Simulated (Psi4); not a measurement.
# MP2/def2-QZVPPD (density fitting, core potential, density fitting for correlation, sweep point 7) run of InH3Cl− ([InClH3]-)

Aim: the vertical singlet–triplet gap of InH3Cl− ([InClH3]-) at MP2/def2-QZVPPD (density fitting, core potential, density fitting for correlation, sweep point 7), from 2 runs. 

Program for the calculation: Psi4 1.11.

### 1 The system as given

The species is InH3Cl− (5 atoms), meant as a singlet with charge -1. SMILES: `[H][In-]([H])([H])[Cl]`. The shape comes from GFN2-xTB, which is rough for such elements, and wasn't checked as a minimum.

Bond lengths: In1–Cl2 2.339 Å, In1–H3 1.697 Å, In1–H4 1.696 Å, In1–H5 1.697 Å. Angles: Cl2–In1–H3 106.6°, Cl2–In1–H4 106.7°, Cl2–In1–H5 106.7°, H3–In1–H4 111.9°, H3–In1–H5 112.2°, H4–In1–H5 112.2°.

### 2 The energy at MP2/def2-QZVPPD (density fitting, core potential, density fitting for correlation, sweep point 7)

calc.in reads:

```
memory 1600 mb

molecule molecule1 {
  -1 1
  In    -0.002150     0.000620    -0.175700
  Cl     0.012800    -0.020350     2.163640
  H      1.620790     0.013380    -0.670930
  H     -0.818090     1.410990    -0.645940
  H     -0.813350    -1.404640    -0.671060
  symmetry c1
}

set basis def2-QZVPPD
set puream true
set scf_type df
set num_frozen_docc 9

energy('mp2')
```

Launch:

```bash
$ psi4 calc.in calc.out -n 1
```

calc.out:

```text
Psi4 1.11 release

   => Loading Basis Set <=

    Name: DEF2-QZVPPD
    Role: ORBITAL
    Keyword: BASIS

    !!!  WARNING: ECP capability is in beta. Please check occupations closely.  !!!

         ---------------------------------------------------------
                                   SCF
                              RHF Reference
                        1 Threads,   1525 MiB Core
         ---------------------------------------------------------

  ==> Geometry <==

    Molecular point group: c1
    Full point group: C1

    Geometry (in Angstrom), charge = -1, multiplicity = 1:

       Center              X                  Y                   Z               Mass
    ------------   -----------------  -----------------  -----------------  -----------------
         IN          -0.003391526148     0.004678252152    -0.525400705495   114.903878776000
         CL           0.011558473852    -0.016291747848     1.813939294505    34.968852682000
         H            1.619548473852     0.017438252152    -1.020630705495     1.007825032230
         H           -0.819331526148     1.415048252152    -0.995640705495     1.007825032230
         H           -0.814591526148    -1.400581747848    -1.020760705495     1.007825032230

  Running in c1 symmetry.

  Rotational constants: A =      2.11140  B =      0.10955  C =      0.10954 [cm^-1]
  Rotational constants: A =  63298.12997  B =   3284.28575  C =   3283.84486 [MHz]
  Nuclear repulsion =  109.245162222774425

  Charge       = -1
  Multiplicity = 1
  Electrons    = 42
  Nalpha       = 21
  Nbeta        = 21

  ==> Algorithm <==

  SCF Algorithm Type is DF.
  DIIS enabled.
  MOM disabled.
  Fractional occupation disabled.
  Guess Type is SAD.
  Energy threshold   = 1.00e-08
  Density threshold  = 1.00e-08
  Integral threshold = 1.00e-12

  ==> Primary Basis <==

  Basis Set: DEF2-QZVPPD
    Blend: DEF2-QZVPPD
    Number of shells: 82
    Number of basis functions: 266
    Number of Cartesian functions: 321
    Spherical Harmonics?: true
    Max angular momentum: 4

  Core potential: DEF2-QZVPPD
    Number of shells: 4
    Number of ECP primitives: 18
    Number of ECP core electrons: 28
    Max angular momentum: 3

   => Loading Basis Set <=

    Name: (DEF2-QZVPPD AUX)
    Role: JKFIT
    Keyword: DF_BASIS_SCF

  ==> Integral Setup <==

  DFHelper Memory: AOs need 0.224 GiB; user supplied 1.118 GiB.
  SCF_SUBTYPE=INCORE selected. In-core MEM_DF algorithm will be used.
  Using in-core AOs.

  ==> MemDFJK: Density-Fitted J/K Matrices <==

    J tasked:                   Yes
    K tasked:                   Yes
    wK tasked:                   No
    Memory [MiB]:              1144
    Algorithm:                 Core
    Schwarz Cutoff:           1E-12
    Mask sparsity (%):       2.9114
    Fitting Condition:        1E-10

   => Auxiliary Basis Set <=

  Basis Set: (DEF2-QZVPPD AUX)
    Blend: DEF2-UNIVERSAL-JKFIT
    Number of shells: 102
    Number of basis functions: 400
    Number of Cartesian functions: 524
    Spherical Harmonics?: true
    Max angular momentum: 5

  Minimum eigenvalue in the overlap matrix is 8.7820575343E-05.
  Reciprocal condition number of the overlap matrix is 9.9190750466E-06.
    Using symmetric orthogonalization.

  ==> Pre-Iterations <==

  SCF Guess: Superposition of Atomic Densities via on-the-fly atomic UHF (no occupation information).

   -------------------------
    Irrep   Nso     Nmo
   -------------------------
     A        266     266
   -------------------------
    Total     266     266
   -------------------------

  ==> Iterations <==

                           Total Energy        Delta E     RMS |[F,P]|

   @DF-RHF iter SAD:  -649.20277213389465   -6.49203e+02   0.00000e+00
   @DF-RHF iter   1:  -650.42032383401579   -1.21755e+00   1.96174e-03 ADIIS/DIIS
   @DF-RHF iter   2:  -650.51925756674655   -9.89337e-02   1.12407e-03 ADIIS/DIIS
   @DF-RHF iter   3:  -650.54251952530888   -2.32620e-02   8.33192e-05 DIIS
   @DF-RHF iter   4:  -650.54271593532417   -1.96410e-04   2.49995e-05 DIIS
   @DF-RHF iter   5:  -650.54274126710925   -2.53318e-05   7.34320e-06 DIIS
   @DF-RHF iter   6:  -650.54274499204246   -3.72493e-06   2.05925e-06 DIIS
   @DF-RHF iter   7:  -650.54274530105965   -3.09017e-07   8.19607e-07 DIIS
   @DF-RHF iter   8:  -650.54274535545278   -5.43931e-08   1.62248e-07 DIIS
   @DF-RHF iter   9:  -650.54274535823288   -2.78010e-09   5.12238e-08 DIIS
   @DF-RHF iter  10:  -650.54274535841898   -1.86105e-10   1.17633e-08 DIIS
   @DF-RHF iter  11:  -650.54274535843660   -1.76215e-11   1.86502e-09 DIIS
  Energy and wave function converged.

  ==> Post-Iterations <==

    Orbital Energies [Eh]
    ---------------------

    Doubly Occupied:

       1A   -104.604156     2A    -10.331164     3A     -7.797978
       4A     -7.797223     5A     -7.797223     6A     -5.166780
       7A     -3.424756     8A     -3.421888     9A     -3.421873
      10A     -0.878571    11A     -0.816271    12A     -0.816219
      13A     -0.806335    14A     -0.806301    15A     -0.796314
      16A     -0.394863    17A     -0.267806    18A     -0.267731
      19A     -0.259990    20A     -0.201868    21A     -0.201476

    Virtual:

      22A      0.138574    23A      0.152929    24A      0.175565
      25A      0.175589    26A      0.185291    27A      0.191841
      28A      0.191875    29A      0.196373    30A      0.196384
      31A      0.225615    32A      0.225628    33A      0.227384
      34A      0.291793    35A      0.313287    36A      0.349781
      37A      0.358236    38A      0.358571    39A      0.378393
      40A      0.393849    41A      0.393882    42A      0.411624
      43A      0.411636    44A      0.425689    45A      0.432740
      46A      0.432838    47A      0.446767    48A      0.458701
      49A      0.462878    50A      0.462906    51A      0.489277
      52A      0.489388    53A      0.499210    54A      0.499278
      55A      0.513298    56A      0.556821    57A      0.557397
      58A      0.560921    59A      0.626659    60A      0.668871
      61A      0.670526    62A      0.670866    63A      0.715229
      64A      0.715408    65A      0.739005    66A      0.778726
      67A      0.778773    68A      0.793669    69A      0.793760
      70A      0.803494    71A      0.803580    72A      0.848379
      73A      0.860972    74A      0.861726    75A      0.861868
      76A      0.918963    77A      0.940494    78A      0.940692
      79A      0.940781    80A      0.980160    81A      0.980858
      82A      1.044482    83A      1.071957    84A      1.072495
      85A      1.110973    86A      1.138951    87A      1.235383
      88A      1.235756    89A      1.250500    90A      1.275258
      91A      1.276758    92A      1.305625    93A      1.408039
      94A      1.496247    95A      1.496440    96A      1.608364
      97A      1.608652    98A      1.623329    99A      1.623425
     100A      1.639214   101A      1.650151   102A      1.695174
     103A      1.695524   104A      1.715187   105A      1.749665
     106A      1.750064   107A      1.756749   108A      1.778352
     109A      1.779412   110A      1.786514   111A      1.792054
     112A      1.809377   113A      1.809494   114A      1.816785
     115A      1.816943   116A      1.839826   117A      1.886416
     118A      1.887425   119A      1.919138   120A      1.962615
     121A      1.997322   122A      1.997796   123A      2.023381
     124A      2.023808   125A      2.036364   126A      2.060256
     127A      2.060327   128A      2.125611   129A      2.152119
     130A      2.152810   131A      2.321454   132A      2.324109
     133A      2.325933   134A      2.408490   135A      2.558629
     136A      2.559382   137A      2.573655   138A      2.595008
     139A      2.599982   140A      2.601542   141A      2.759055
     142A      2.759183   143A      2.761591   144A      2.915650
     145A      2.962087   146A      2.996200   147A      2.997047
     148A      3.069030   149A      3.106511   150A      3.108156
     151A      3.129061   152A      3.174405   153A      3.174735
     154A      3.184175   155A      3.235235   156A      3.258312
     157A      3.271455   158A      3.271708   159A      3.291116
     160A      3.291861   161A      3.639343   162A      3.639668
     163A      3.722994   164A      3.763601   165A      3.764893
     166A      3.821030   167A      3.963339   168A      3.963663
     169A      3.991279   170A      3.991895   171A      4.080611
     172A      4.080654   173A      4.090300   174A      4.123022
     175A      4.176467   176A      4.176472   177A      4.195377
     178A      4.198580   179A      4.242063   180A      4.261373
     181A      4.261556   182A      4.441092   183A      4.441263
     184A      4.553775   185A      4.598050   186A      4.679161
     187A      4.681111   188A      4.681568   189A      4.690395
     190A      4.690705   191A      4.963855   192A      5.046827
     193A      5.046880   194A      5.605691   195A      6.237031
     196A      6.237382   197A      6.320933   198A      6.352424
     199A      6.352564   200A      6.362280   201A      6.370158
     202A      6.370319   203A      6.464882   204A      6.473368
     205A      6.473974   206A      6.509294   207A      6.540516
     208A      6.561957   209A      6.563664   210A      6.654215
     211A      6.679630   212A      6.680272   213A      6.690890
     214A      6.691652   215A      6.833935   216A      6.834128
     217A      6.873759   218A      6.944780   219A      8.359077
     220A      8.359109   221A      8.371342   222A      8.406090
     223A      8.444873   224A      8.444982   225A      8.565390
     226A      8.566241   227A      8.574691   228A      8.626267
     229A      8.662695   230A      8.662760   231A      8.747556
     232A      8.749124   233A      9.013912   234A      9.023977
     235A      9.025450   236A      9.068911   237A      9.069166
     238A      9.101267   239A      9.119736   240A      9.244072
     241A      9.323879   242A      9.324062   243A      9.357194
     244A      9.537947   245A      9.539103   246A      9.671661
     247A      9.700369   248A      9.700959   249A      9.757133
     250A     10.170732   251A     11.625327   252A     11.625350
     253A     11.688001   254A     11.688039   255A     11.826471
     256A     14.092780   257A     30.029091   258A     39.493456
     259A     39.520592   260A     39.520888   261A     43.527316
     262A     43.527337   263A     43.582032   264A     78.914647
     265A    100.448859   266A    530.671401

    Final Occupation by Irrep:
              A
    DOCC [    21 ]
    NA   [    21 ]
    NB   [    21 ]

  @DF-RHF Final Energy:  -650.54274535843660

   => Energetics <=

    Nuclear Repulsion Energy =            109.2451622227744252
    One-Electron Energy =               -1199.0222422615847790
    Two-Electron Energy =                 439.2343346803737063
    Total Energy =                       -650.5427453584366049

Computation Completed

Properties will be evaluated at   0.000000,   0.000000,   0.000000 [a0]

Properties computed using the SCF density matrix

 Multipole Moments:

 ------------------------------------------------------------------------------------
     Multipole            Electronic (a.u.)      Nuclear  (a.u.)        Total (a.u.)
 ------------------------------------------------------------------------------------

 L = 1.  Multiply by 2.5417464519 to convert [e a0] to [Debye]
 Dipole X            :         -0.2164755            0.2095658           -0.0069097
 Dipole Y            :          0.2781951           -0.2774338            0.0007613
 Dipole Z            :        -32.1177927           31.6841329           -0.4336598
 Magnitude           :                                                    0.4337155

 ------------------------------------------------------------------------------------

	total time  =          5 seconds =       0.08 minutes

  //>>>>>>>>>>>>>>>>>>>>>>>>>>>>>>>>>>>//
  //               DFMP2               //
  //<<<<<<<<<<<<<<<<<<<<<<<<<<<<<<<<<<<//

   => Loading Basis Set <=

    Name: (DEF2-QZVPPD AUX)
    Role: RIFIT
    Keyword: DF_BASIS_MP2

	 --------------------------------------------------------
	                          DF-MP2
	      2nd-Order Density-Fitted Moller-Plesset Theory
	              RMP2 Wavefunction,   1 Threads

	 --------------------------------------------------------

   => Auxiliary Basis Set <=

  Basis Set: (DEF2-QZVPPD AUX)
    Blend: DEF2-QZVPPD-RI
    Number of shells: 156
    Number of basis functions: 670
    Number of Cartesian functions: 930
    Spherical Harmonics?: true
    Max angular momentum: 6

	 --------------------------------------------------------
	                 NBF =   266, NAUX =   670
	 --------------------------------------------------------
	   CLASS    FOCC     OCC    AOCC    AVIR     VIR    FVIR
	   PAIRS       9      21      12     245     245       0
	 --------------------------------------------------------

	-----------------------------------------------------------
	 ==================> DF-MP2 Energies <====================
	-----------------------------------------------------------
	 Reference Energy          =    -650.5427453584366049 [Eh]
	 Singles Energy            =      -0.0000000000000000 [Eh]
	 Same-Spin Energy          =      -0.2241264261591948 [Eh]
	 Opposite-Spin Energy      =      -0.5094297562825094 [Eh]
	 Correlation Energy        =      -0.7335561824417042 [Eh]
	 Total Energy              =    -651.2763015408783076 [Eh]
	-----------------------------------------------------------
	 ================> DF-SCS-MP2 Energies <==================
	-----------------------------------------------------------
	 SCS Same-Spin Scale       =       0.3333333333333333 [-]
	 SCS Opposite-Spin Scale   =       1.2000000000000000 [-]
	 SCS Same-Spin Energy      =      -0.0747088087197316 [Eh]
	 SCS Opposite-Spin Energy  =      -0.6113157075390113 [Eh]
	 SCS Correlation Energy    =      -0.6860245162587429 [Eh]
	 SCS Total Energy          =    -651.2287698746953311 [Eh]
	-----------------------------------------------------------

	total time  =          2 seconds =       0.03 minutes

    Psi4 run time: 0:00:06.75
```

It took 8.1 s on 1 thread of Intel Xeon Platinum 8375C at 2.90GHz (Ice Lake), shared host; peak memory 0.62 GiB.

(Continued in part 2 of 2.)
